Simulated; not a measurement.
**H5Pt: one candidate of a structure search**

The task: take a trial cell of H5Pt to zero force and stress.

Computed with an electronic-structure code (DFT PBE, scalar-relativistic, plane waves, PAW, unless a step's input says otherwise).

### 1 Starting point

Symmetry: P6/mmm, No. 191, hexagonal system. The conventional cell has a = 3.779 Å, b = 3.779 Å, c = 4.241 Å, α = 90.00°, β = 90.00°, γ = 120.00°. H (site symmetry mmm) has 4 H at 1.89 Å and 2 Pt at 1.89 Å as nearest neighbours. H (site symmetry -6m2) has 9 H at 2.18 to 2.38 Å as nearest neighbours. Around Pt (site symmetry 6/mmm) lie 6 H at 1.89 Å.

Coordinates:

```xyz
6
Lattice="3.7789 0.0000 0.0000 -1.8895 3.2726 0.0000 0.0000 0.0000 4.2408" Properties=species:S:1:pos:R:3 pbc="T T T"
H     1.8895    0.0000    0.0000
H    -0.9447    1.6363    0.0000
H     0.9447    1.6363    0.0000
H     0.0000    2.1818    2.1204
H     1.8895    1.0909    2.1204
Pt    0.0000    0.0000    0.0000
```

A structure generator made this guess: random cell by space group and Wyckoff sites (P6/mmm, No. 191). Lengths come from tabulated atomic sizes and are only a guess.

### 2 The guess as it stands, on a coarse mesh

The input, input.yaml:

```yaml
crystal:
  lattice:
    - [3.77890212, 0.0, 0.0]
    - [-1.88945106, 3.27262523, 0.0]
    - [0.0, 0.0, 4.24078131]
  atoms:
    - { symbol: H, position: [0.5, 0.0, 0.0] }
    - { symbol: H, position: [0.0, 0.5, 0.0] }
    - { symbol: H, position: [0.5, 0.5, 0.0] }
    - { symbol: H, position: [0.33333333, 0.66666667, 0.5] }
    - { symbol: H, position: [0.66666667, 0.33333333, 0.5] }
    - { symbol: Pt, position: [0.0, 0.0, 0.0] }
basis:
  ecutwfc: 420
kpoints:
  mp_grid: { grid: [6, 6, 4] }
hamiltonian:
  xc: pbe
scf:
  occupations: { method: gaussian, width: 0.1 }
  lower_state_search: "off"
output:
  forces: true
  stress: true
  eigenvalues: true
```

On the command line:

```bash
> dft run input.yaml --threads 1 --pin off --max-ram 2048MiB --backend cpu --events-out ev --progress --plain --runs-dir out
```

The log of the run (excerpt; [...] marks lines left out):

```text
Warning: RAYON_NUM_THREADS=1 ignored (pool sized by the plan → 1); use --threads N
[...]
Pseudopotentials: kind: paw
Pseudopotential: H, paw, valence charge 1, recommended cutoff 420 eV (normal), H.paw
Pseudopotential: Pt, paw, valence charge 18, recommended cutoff 420 eV (normal), Pt.paw
Functional definition: PBE
[...]
Crystal: 6 atoms, lattice volume = 52.445 Å³
Basis set: ecut = 420 eV, 1011 PW (Γ), exchange–correlation on 54×54×60 points (8 copies of the dense FFT grid, shifted against one another)
Bands: 18, of which v1, the nominal top of the filled ones, is band 12 counted from 1 (11 counted from 0)
Symmetry: 24 space group operations
Space group: P6/mmm (ITA 191), of the structure as read, at distance tolerance 3.7e-5 Å
[...]
--- Forces (eV/Å), atoms counted from 1 ---
  atom   1  H      0.00000000     0.00000000     0.00000000
  atom   2  H     -0.00000000     0.00000000     0.00000000
  atom   3  H      0.00000000    -0.00000000     0.00000000
  atom   4  H      0.00000000     0.00000000     0.00000000
  atom   5  H     -0.00000000    -0.00000000     0.00000000
  atom   6  Pt     0.00000000     0.00000000     0.00000000
[...]
--- Stress (GPa, compression-positive) ---
      -20.113449       0.000000       0.000000
        0.000000     -20.113449       0.000000
        0.000000       0.000000       0.532422
  P = ⅓ Tr σ = -13.2315 GPa (-132.315 kbar)
--- Band table (eV; the first three rows and the last of 21) ---
  k-point 0: bands = ["-92.8814", "-47.3479", "-47.3479", "-46.6021", "-4.7238", "0.0402", "0.0402", "1.1322", "3.4013", "3.4013", "5.6518", "7.4435", "8.8118", "11.6760", "11.6760", "13.9846", "13.9846", "15.4778"]
[...]
```

It took 1.9 s on 1 thread of Arm Neoverse V2, shared host; peak memory 0.28 GiB.

The probe gives pressure -13.2 GPa, largest force 0.00 eV/Å, gap on this mesh none (metal). A cheap, loose relaxation comes first.

### 3 A loose first relaxation

Changes to input.yaml since step 2:

```diff
@@ -25 +25,6 @@
   eigenvalues: true
+relax:
+  adjacent_minimum: "off"
+  f_tol: 0.04
+  max_steps: 70
+  cell: { stress_tol: 0.4 }
```

On the command line:

```bash
> dft run input.yaml --threads 1 --pin off --max-ram 2048MiB --backend cpu --events-out ev --progress --plain --runs-dir out
```

The log of the run:

```text
Warning: RAYON_NUM_THREADS=1 ignored (pool sized by the plan → 1); use --threads N
Engine: dft, aarch64-unknown-linux-gnu
[... 4 set-up lines as earlier in the session ...]
  parameter kappa = 0.804
  parameter beta = 0.06672455060314922
  exchange = pbe_x(kappa = kappa, mu = beta*pi^2/3)
  correlation = pbe_c(beta = beta)
Crystal: 6 atoms, lattice volume = 52.445 Å³
Basis set: ecut = 420 eV, 1011 PW (Γ), exchange–correlation on 54×54×60 points (8 copies of the dense FFT grid, shifted against one another)
Bands: 18, of which v1, the nominal top of the filled ones, is band 12 counted from 1 (11 counted from 0)
[... 2 set-up lines as earlier in the session ...]
k-points: 21 of 144
Non-local potential: H, projectors of the file, l = 0: 2, l = 1: 1
Non-local potential: Pt, projectors of the file, l = 0: 3, l = 1: 2, l = 2: 2, l = 3: 1
PAW form: soft (Blöchl's): semilocal exchange-correlation on the pseudo side does not see the compensation charge
PAW one-centre angular grid: H, 110 points (default); XC on 64 Gauss nodes
PAW one-centre angular grid: Pt, 590 points (default); XC on 64 Gauss nodes
Initial density: superposition of atomic densities (neutral atoms: chi_scale 0, normalization atom), corrected by the library's trained network
Initial wavefunctions: pseudopotential atomic-orbital guess
Functional: x = pbe(κ = 0.804, μ = 0.2195149727645171), c = pbe(β = 0.06672455060314922)
SCF iter   1: F=—  HF=-12595.829103 eV  |F-HF|=—  |Δ(HF+E_count)|=         —  Δρ=1.92e-2  dr2=2.11e-1  ethr=1.77e-3  ⟨swp⟩=5.0  Hψ=1649  notcnv=0
preconditioner: auto → none  [metal: Δε(μ)=0.035 eV  Ē_g=9.536 eV  σ=0.100 eV  W_gap=0.19  n_scr=8 (ndim 8)  ℏωp=19.9 eV  f_vac=0.000  D(μ)=3.38/eV (n_scr^D=28)  sad-step TF]
SCF iter   2: F=—  HF=-12595.802633 eV  |F-HF|=—  |Δ(HF+E_count)|=   2.65e-2  Δρ=1.07e-2  dr2=9.66e-2  ethr=9.19e-4  ⟨swp⟩=1.0  Hψ=547  notcnv=0
SCF iter   3: F=—  HF=-12595.784088 eV  |F-HF|=—  |Δ(HF+E_count)|=   1.85e-2  Δρ=1.88e-3  dr2=2.39e-3  ethr=4.20e-4  ⟨swp⟩=2.2  Hψ=423  notcnv=0
SCF iter   4: F=—  HF=-12595.784384 eV  |F-HF|=—  |Δ(HF+E_count)|=   2.96e-4  Δρ=5.07e-4  dr2=1.22e-4  ethr=1.04e-5  ⟨swp⟩=2.1  Hψ=571  notcnv=0  defer=13
SCF iter   5: F=—  HF=-12595.784414 eV  |F-HF|=—  |Δ(HF+E_count)|=   3.02e-5  Δρ=1.77e-4  dr2=2.02e-5  ethr=5.31e-7  ⟨swp⟩=1.5  Hψ=378  notcnv=0  defer=13
SCF iter   6: F=—  HF=-12595.784420 eV  |F-HF|=—  |Δ(HF+E_count)|=   5.95e-6  Δρ=3.55e-5  dr2=5.20e-7  ethr=8.77e-8  ⟨swp⟩=2.0  Hψ=482  notcnv=0  defer=14
SCF iter   7: F=-12595.784420 eV  HF=-12595.784420 eV  |F-HF|=1.45e-8  |Δ(HF+E_count)|=   4.08e-8  Δρ=8.17e-6  dr2=3.10e-8  ethr=4.35e-10  ⟨swp⟩=7.5  Hψ=1509  notcnv=0
SCF 1 converged in 7 iterations: F = -12595.784420 eV  dr2 = 3.10e-8
relax step   1: F+E_penalty+E_count = -12595.78441967 eV  Δ(F+E_penalty+E_count) = +0.000e0 eV  max|allowed force component| = 2.168e-19 eV/Å  Δτ_max = 0.0000 Å  P = -13.231 GPa  Ω = 52.445 Å³  (7 SCF iters, dr2 threshold 1.00e-7 eV, accepted)
Crystal: 6 atoms, lattice volume = 47.590 Å³
Basis set: ecut = 420 eV, 915 PW (Γ), exchange–correlation on 54×54×60 points (8 copies of the dense FFT grid, shifted against one another)
Initial density: handed on by an earlier stage of this run
Initial wavefunctions: those handed on with the density
iter 1 solved again at ethr=4.62e-4 eV; its pass at ethr=3.10e-3 eV (dr2=1.06e-1 eV) is discarded
SCF iter   1: F=—  HF=-12596.313407 eV  |F-HF|=—  |Δ(HF+E_count)|=         —  Δρ=1.56e-2  dr2=1.05e-1  ethr=4.62e-4  ⟨swp⟩=1.0  Hψ=2419  notcnv=0
preconditioner: auto → none  [metal: Δε(μ)=0.022 eV  Ē_g=10.467 eV  σ=0.100 eV  W_gap=0.12  n_scr=8 (ndim 8)  ℏωp=20.8 eV  f_vac=0.000  D(μ)=2.70/eV (n_scr^D=22)]
SCF iter   2: F=—  HF=-12596.298743 eV  |F-HF|=—  |Δ(HF+E_count)|=   1.47e-2  Δρ=8.05e-3  dr2=2.59e-2  ethr=4.56e-4  ⟨swp⟩=1.0  Hψ=378  notcnv=0
SCF iter   3: F=—  HF=-12596.294181 eV  |F-HF|=—  |Δ(HF+E_count)|=   4.56e-3  Δρ=1.46e-3  dr2=8.79e-4  ethr=1.13e-4  ⟨swp⟩=1.0  Hψ=378  notcnv=0
SCF iter   4: F=—  HF=-12596.294075 eV  |F-HF|=—  |Δ(HF+E_count)|=   1.06e-4  Δρ=3.61e-4  dr2=3.66e-5  ethr=3.82e-6  ⟨swp⟩=2.1  Hψ=505  notcnv=0
SCF iter   5: F=—  HF=-12596.294075 eV  |F-HF|=—  |Δ(HF+E_count)|=   5.20e-7  Δρ=5.15e-5  dr2=7.78e-7  ethr=1.59e-7  ⟨swp⟩=2.1  Hψ=556  notcnv=0
SCF iter   6: F=-12596.294076 eV  HF=-12596.294076 eV  |F-HF|=2.68e-9  |Δ(HF+E_count)|=   3.32e-7  Δρ=1.06e-5  dr2=3.82e-8  ethr=2.61e-9  ⟨swp⟩=5.0  Hψ=1514  notcnv=0
SCF 2 converged in 6 iterations: F = -12596.294076 eV  dr2 = 3.82e-8
relax step   2: F+E_penalty+E_count = -12596.29407580 eV  Δ(F+E_penalty+E_count) = -5.097e-1 eV  max|allowed force component| = 5.662e-19 eV/Å  Δτ_max = 0.0000 Å  P = -5.689 GPa  Ω = 47.590 Å³  energy of the carried Pulay correction = +5.511e-3 eV  (6 SCF iters, dr2 threshold 6.00e-7 eV, accepted)
Crystal: 6 atoms, lattice volume = 45.185 Å³
Basis set: ecut = 420 eV, 879 PW (Γ), exchange–correlation on 54×54×60 points (8 copies of the dense FFT grid, shifted against one another)
iter 1 solved again at ethr=1.43e-4 eV; its pass at ethr=3.10e-3 eV (dr2=3.30e-2 eV) is discarded
SCF iter   1: F=—  HF=-12596.491019 eV  |F-HF|=—  |Δ(HF+E_count)|=         —  Δρ=1.22e-2  dr2=3.25e-2  ethr=1.43e-4  ⟨swp⟩=1.0  Hψ=2425  notcnv=0
preconditioner: auto → none  [metal: Δε(μ)=0.045 eV  Ē_g=11.310 eV  σ=0.100 eV  W_gap=0.24  n_scr=8 (ndim 8)  ℏωp=21.4 eV  f_vac=0.000  D(μ)=1.32/eV (n_scr^D=8)]
SCF iter   2: F=—  HF=-12596.487239 eV  |F-HF|=—  |Δ(HF+E_count)|=   3.78e-3  Δρ=6.42e-3  dr2=1.03e-2  ethr=1.41e-4  ⟨swp⟩=1.0  Hψ=378  notcnv=0
SCF iter   3: F=—  HF=-12596.485920 eV  |F-HF|=—  |Δ(HF+E_count)|=   1.32e-3  Δρ=8.34e-4  dr2=1.49e-4  ethr=4.46e-5  ⟨swp⟩=1.0  Hψ=378  notcnv=0
SCF iter   4: F=—  HF=-12596.485918 eV  |F-HF|=—  |Δ(HF+E_count)|=   1.92e-6  Δρ=2.48e-4  dr2=1.64e-5  ethr=6.48e-7  ⟨swp⟩=2.6  Hψ=603  notcnv=0
iter 5 did not close the SCF: its close was put off for the readings that it lacked (scf_convergence_deferred on its scf_iter line)
SCF iter   5: F=-12596.485921 eV  HF=-12596.485921 eV  |F-HF|=4.66e-8  |Δ(HF+E_count)|=   3.08e-6  Δρ=3.53e-5  dr2=3.63e-7  ethr=7.12e-8  ⟨swp⟩=2.0  Hψ=526  notcnv=0
SCF iter   6: F=-12596.485921 eV  HF=-12596.485921 eV  |F-HF|=1.18e-8  |Δ(HF+E_count)|=   1.76e-7  Δρ=6.96e-6  dr2=2.47e-8  ethr=1.58e-9  ⟨swp⟩=2.3  Hψ=1230  notcnv=0
SCF 3 converged in 6 iterations: F = -12596.485921 eV  dr2 = 2.47e-8
relax step   3: F+E_penalty+E_count = -12596.48592120 eV  Δ(F+E_penalty+E_count) = -1.918e-1 eV  max|allowed force component| = 2.554e-18 eV/Å  Δτ_max = 0.0000 Å  P = +5.212 GPa  Ω = 45.185 Å³  energy of the carried Pulay correction = +8.613e-3 eV  (6 SCF iters, dr2 threshold 6.00e-7 eV, accepted)
[... from here on, the SCF cycles and remarks between the steps are left out ...]
relax step   4: F+E_penalty+E_count = -12596.56850045 eV  Δ(F+E_penalty+E_count) = -8.258e-2 eV  max|allowed force component| = 4.626e-18 eV/Å  Δτ_max = 0.0000 Å  P = +2.830 GPa  Ω = 47.694 Å³  energy of the carried Pulay correction = +5.757e-3 eV  (6 SCF iters, dr2 threshold 6.00e-7 eV, accepted)
relax step   5: F+E_penalty+E_count = -12596.61537961 eV  Δ(F+E_penalty+E_count) = -4.688e-2 eV  max|allowed force component| = 5.782e-19 eV/Å  Δτ_max = 0.0000 Å  P = +1.670 GPa  Ω = 49.877 Å³  energy of the carried Pulay correction = +3.427e-3 eV  (6 SCF iters, dr2 threshold 6.00e-7 eV, accepted)
relax step   6: F+E_penalty+E_count = -12596.62969044 eV  Δ(F+E_penalty+E_count) = -1.431e-2 eV  max|allowed force component| = 3.036e-18 eV/Å  Δτ_max = 0.0000 Å  P = +0.093 GPa  Ω = 51.886 Å³  energy of the carried Pulay correction = +1.349e-3 eV  (6 SCF iters, dr2 threshold 6.00e-7 eV, accepted)
relax step   7: F+E_penalty+E_count = -12596.63002995 eV  Δ(F+E_penalty+E_count) = -3.395e-4 eV  max|allowed force component| = 5.445e-18 eV/Å  Δτ_max = 0.0000 Å  P = +0.063 GPa  Ω = 52.330 Å³  energy of the carried Pulay correction = +9.201e-4 eV  (6 SCF iters, dr2 threshold 6.00e-7 eV, accepted)
relax step   8: F+E_penalty+E_count = -12596.66560441 eV  Δ(F+E_penalty+E_count) = -3.557e-2 eV  max|allowed force component| = 4.000e-18 eV/Å  Δτ_max = 0.0000 Å  P = +0.897 GPa  Ω = 52.330 Å³  stress off target by 2.34e0 GPa  SCF on the basis re-selected at this cell (its energy is not comparable with the rows above)  (6 SCF iters)
relax step   9: F+E_penalty+E_count = -12596.68787461 eV  Δ(F+E_penalty+E_count) = -2.227e-2 eV  max|allowed force component| = 2.506e-18 eV/Å  Δτ_max = 0.0000 Å  P = +0.419 GPa  Ω = 54.521 Å³  energy of the carried Pulay correction = -2.797e-3 eV  (6 SCF iters, dr2 threshold 6.00e-7 eV, accepted)
relax step  10: F+E_penalty+E_count = -12596.69632771 eV  Δ(F+E_penalty+E_count) = -8.453e-3 eV  max|allowed force component| = 8.674e-19 eV/Å  Δτ_max = 0.0000 Å  P = +0.136 GPa  Ω = 56.587 Å³  energy of the carried Pulay correction = -5.348e-3 eV  (6 SCF iters, dr2 threshold 6.00e-7 eV, accepted)
relax step  11: F+E_penalty+E_count = -12596.69632339 eV  Δ(F+E_penalty+E_count) = +4.318e-6 eV  max|allowed force component| = 2.313e-18 eV/Å  Δτ_max = 0.0000 Å  P = +0.011 GPa  Ω = 57.365 Å³  energy of the carried Pulay correction = -6.285e-3 eV  (6 SCF iters, accepted)
Basis set: ecut = 420 eV, 1099 PW (Γ), exchange–correlation on 48×48×80 points (8 copies of the dense FFT grid, shifted against one another)
iter 1 solved again at ethr=3.93e-7 eV; its pass at ethr=3.10e-3 eV (dr2=9.04e-5 eV) is discarded
SCF iter   1: F=—  HF=-12596.704412 eV  |F-HF|=—  |Δ(HF+E_count)|=         —  Δρ=6.34e-4  dr2=1.90e-5  ethr=3.93e-7  ⟨swp⟩=3.0  Hψ=2728  notcnv=0
preconditioner: auto → none  [insulator: Δε(μ)=0.188 eV  Ē_g=10.498 eV  σ=0.100 eV  W_gap=0.81  n_scr=10 (ndim 8)  ℏωp=19.0 eV  f_vac=0.014  D(μ)=0.39/eV (n_scr^D=0)  ε∞_Penn≈4.3]
SCF iter   2: F=—  HF=-12596.706240 eV  |F-HF|=—  |Δ(HF+E_count)|=   1.83e-3  Δρ=3.17e-4  dr2=4.14e-6  ethr=8.28e-8  ⟨swp⟩=2.0  Hψ=534  notcnv=0
SCF iter   3: F=—  HF=-12596.706836 eV  |F-HF|=—  |Δ(HF+E_count)|=   5.96e-4  Δρ=2.47e-5  dr2=3.54e-8  ethr=1.80e-8  ⟨swp⟩=2.0  Hψ=536  notcnv=0
SCF iter   4: F=—  HF=-12596.706836 eV  |F-HF|=—  |Δ(HF+E_count)|=   2.31e-7  Δρ=6.78e-6  dr2=5.02e-8  ethr=1.67e-11  ⟨swp⟩=6.4  Hψ=1787  notcnv=0
SCF iter   5: F=—  HF=-12596.706836 eV  |F-HF|=—  |Δ(HF+E_count)|=   5.47e-9  Δρ=2.36e-6  dr2=6.23e-9  ethr=1.54e-10  ⟨swp⟩=2.3  Hψ=480  notcnv=0
SCF iter   6: F=-12596.706836 eV  HF=-12596.706836 eV  |F-HF|=6.31e-10  |Δ(HF+E_count)|=   2.79e-9  Δρ=7.23e-7  dr2=2.40e-10  ethr=1.67e-11  ⟨swp⟩=4.0  Hψ=1000  notcnv=0
SCF 12 converged in 6 iterations: F = -12596.706836 eV  dr2 = 2.40e-10
relax step  12: F+E_penalty+E_count = -12596.70683629 eV  Δ(F+E_penalty+E_count) = -1.051e-2 eV  max|allowed force component| = 3.421e-18 eV/Å  Δτ_max = 0.0000 Å  P = +0.156 GPa  Ω = 57.365 Å³  stress off target by 3.99e-1 GPa  SCF on the basis re-selected at this cell (its energy is not comparable with the rows above)  (6 SCF iters)
basis re-selected at this cell: Δ(F+E_penalty+E_count) = -1.051e-2 eV, ΔP = +0.145 GPa vs the last step (what re-selecting the basis moved, of the pressure what is left beyond the Pulay correction that the steps carried, after the strain that the cell walked since its last selection, with what the two solves' SCF thresholds leave and, on support functions, any second-order correction that the steps lacked; it is no measure of the basis error at this ecutwfc). The dense FFT grid was sized anew with the basis: this SCF ran on 24×24×40 points, the steps before it on 24×24×36, so part of this shift can come from that change (see relax.cell in the input reference). This SCF's stress stands 3.99e-1 GPa from its target on what of the cell is left free (relax.cell.stress_tol is 4.00e-1 GPa) and its largest allowed force component is 3.42e-18 eV/Å (relax.f_tol is 4.00e-2 eV/Å): within both
SCF converged after 6 iterations
Free energy (F): -12596.706836 eV
Harris-Foulkes:  -12596.706836 eV  (|F-HF|=6.31e-10)
Internal energy: -12596.704883 eV  (E = F + TS)
E sigma→0 (E₀):  -12596.705859 eV
Entropy (-TS):   -0.001954 eV (-0.326 meV/atom)
Fermi energy:    3.833072 eV
--- Per-component energies (eV) ---
  E_band       = -475.060004
  E_kinetic    = 700.041902
  E_local      = -3577.381881  (includes V_loc(G=0)·N_el)
  E_nonlocal   = 206.758122
  E_hartree    = 1422.327867
  E_xc         = -302.762494
  E_vxc        = -355.721604  (∫ρ·V_xc dr)
  E_paw        = -9457.119861  (= ΣΔE_a)
  E_vpaw       = -293.408300  (= ΣTr[D̂ρ^β])
  E_aug_tail   = -0.004546  (compensation charges beyond the density's cutoff)
  E_ewald      = -1588.563992
  E_smearing   = -0.001954  (= −TS)
  E_closure    = -0.000000  (closes the sum)
  Σ components = -12596.706836   (vs F -12596.706836, Δ=0.00e0)
--- Forces (eV/Å), atoms counted from 1 ---
  atom   1  H      0.00000000    -0.00000000     0.00000000
  atom   2  H     -0.00000000     0.00000000     0.00000000
  atom   3  H      0.00000000     0.00000000     0.00000000
  atom   4  H      0.00000000    -0.00000000     0.00000000
  atom   5  H      0.00000000     0.00000000     0.00000000
  atom   6  Pt     0.00000000    -0.00000000     0.00000000
  max |Σ_I F_I| component: 2.89e-19 eV/Å
--- Stress (GPa, compression-positive) ---
        0.034522       0.000000       0.000000
        0.000000       0.034522       0.000000
        0.000000       0.000000       0.398667
  P = ⅓ Tr σ = 0.1559 GPa (1.559 kbar)
--- Band table (eV; the first three rows and the last of 21) ---
  k-point 0: bands = ["-94.0236", "-48.6510", "-48.6510", "-47.5539", "-7.4274", "-2.2373", "-2.2373", "-0.4564", "2.3602", "2.3602", "3.3514", "5.7629", "8.5966", "13.5824", "13.6319", "13.6319", "16.1171", "16.1171"]
  k-point 1: bands = ["-94.0236", "-48.6510", "-48.6510", "-47.5540", "-7.4159", "-2.2370", "-2.2370", "-0.4434", "2.3583", "2.3583", "2.7523", "6.9656", "8.6179", "13.4704", "13.6422", "13.6422", "14.5182", "16.2291"]
  k-point 2: bands = ["-94.0236", "-48.6510", "-48.6510", "-47.5540", "-7.4043", "-2.2368", "-2.2368", "-0.4292", "2.3533", "2.3564", "2.3564", "8.3047", "8.6397", "12.6199", "13.3621", "13.6529", "13.6529", "16.3509"]
  k-point 20: bands = ["-94.0224", "-48.6850", "-48.6850", "-47.5504", "-2.9712", "-2.9712", "-0.0244", "1.3248", "1.3248", "3.2227", "3.5932", "3.5932", "3.7510", "3.7510", "9.1839", "13.3014", "15.1358", "15.1358"]
--- Relaxed structure (10 steps of the walk, 10 accepted, 2 SCFs on fresh bases) ---
  F+E_penalty+E_count = -12596.70683629 eV   max|allowed force component| = 3.421e-18 eV/Å   (the final SCF, on the basis selected at the relaxed cell)
  cell:  # Å, volume = 57.3652 Å³
    - [3.4430837008070774, -2.0253447749358454e-36, 0.0]
    - [-1.7215418504035387, 2.981797952255069, 0.0]
    - [0.0, 0.0, 5.587565794522665]
  atoms:
    - { symbol: H, position: [0.5, 2.5401918824385217e-35, 0.0] }
    - { symbol: H, position: [0.0, 0.5, 0.0] }
    - { symbol: H, position: [0.5, 0.5, 0.0] }
    - { symbol: H, position: [0.3333333333333333, 0.6666666666666666, 0.5] }
    - { symbol: H, position: [0.6666666666666666, 0.3333333333333333, 0.5] }
    - { symbol: Pt, position: [3.9157285222872553e-35, 5.628268288540258e-35, 0.0] }
```

Run time: 12 s. Hardware: 1 thread of Arm Neoverse V2, shared host; peak memory 0.3 GiB.

The steps of the relaxation:

| step | E - E(step 1) (eV/cell) | largest force component (eV/Å) | pressure (GPa) | volume (Å³) |
| --- | --- | --- | --- | --- |
| 1 | 0.0000 | 0.0000 | -13.23 | 52.45 |
| 2 | -0.5097 | 0.0000 | -5.69 | 47.59 |
| 3 | -0.7015 | 0.0000 | 5.21 | 45.18 |
| 4 | -0.7841 | 0.0000 | 2.83 | 47.69 |
| 5 | -0.8310 | 0.0000 | 1.67 | 49.88 |
| 6 | -0.8453 | 0.0000 | 0.09 | 51.89 |
| 7 | -0.8456 | 0.0000 | 0.06 | 52.33 |
| 8 | -0.8812 | 0.0000 | 0.90 | 52.33 |
| 9 | -0.9035 | 0.0000 | 0.42 | 54.52 |
| 10 | -0.9119 | 0.0000 | 0.14 | 56.59 |
| 11 | -0.9119 | 0.0000 | 0.01 | 57.37 |
| 12 | -0.9224 | 0.0000 | 0.16 | 57.37 |

Step 1 is the start. Steps 8, 12 each repeat the geometry before them on a plane-wave basis chosen anew, so the energy can jump there without any move.

|  | before | after | change |
| --- | --- | --- | --- |
| a (Å) | 3.779 | 3.443 | -8.9 % |
| b (Å) | 3.779 | 3.443 | -8.9 % |
| c (Å) | 4.241 | 5.588 | +31.8 % |
| volume (Å³/atom) | 8.74 | 9.56 | +9.4 % |
| shortest distance (Å) | 1.889 | 1.722 | -8.9 % |
| space group (0.01 Å) | P6/mmm | P6/mmm | same |

The end holds layers, chains or molecules that no bond joins, and this functional has no dispersion term, so the space between them comes out too large.

Forces and stress were held to the start's 24 operations: a distortion of lower symmetry was not tested.

(Part 1 of 3 ends here.)
